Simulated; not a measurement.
# GeN: the cost of one run

Method: DFT PBE, scalar-relativistic, plane waves, PAW.

**1. The system as given**

Symmetry: P-6m2, No. 187, hexagonal system. Conventional cell: a = 3.517 Å, b = 3.517 Å, c = 5.968 Å, α = 90.00°, β = 90.00°, γ = 120.00°. Bi (site symmetry -6m2) has 6 Bi at 3.52 Å and 6 Pb at 3.61 Å as nearest neighbours. Around Pb (site symmetry -6m2) lie 6 Pb at 3.52 Å and 6 Bi at 3.61 Å.

As a file:

```xyz
2
Lattice="3.5172 0.0000 0.0000 -1.7586 3.0460 0.0000 0.0000 0.0000 5.9680" Properties=species:S:1:pos:R:3 pbc="T T T"
Bi    0.0000    0.0000    2.9840
Pb    1.7586    1.0153    0.0000
```

It goes back to an entry of the Materials Project.

This cell was relaxed beforehand with the same method: volume 31.97 Å³/atom, gap on the mesh none (metal).

**2. Bi → N, Pb → Ge: the starting cell**

The start of GeN: fractional positions of relaxed BiPb, cell scaled by 0.752 to suit the new radii.

**3. Probe: one point at the start (GeN)**

input.yaml reads:

```yaml
crystal:
  lattice:
    - [2.6458703239, 0.0, 0.0]
    - [-1.3229351619, 2.2913909156, 0.0]
    - [0.0, 0.0, 4.4895123846]
  atoms:
    - { symbol: "N", position: [0.0, 0.0, 0.5] }
    - { symbol: Ge, position: [0.6666666667, 0.3333333333, 0.0] }
basis:
  ecutwfc: 420
kpoints:
  mp_grid: { grid: [9, 9, 4] }
hamiltonian:
  xc: pbe
scf:
  occupations: { method: gaussian, width: 0.1 }
output:
  forces: true
  stress: true
  eigenvalues: true
```

What time and memory should one allow on 1 thread of an Arm CPU, shared host?

About 1.3 s, with a peak of 0.27 GiB.
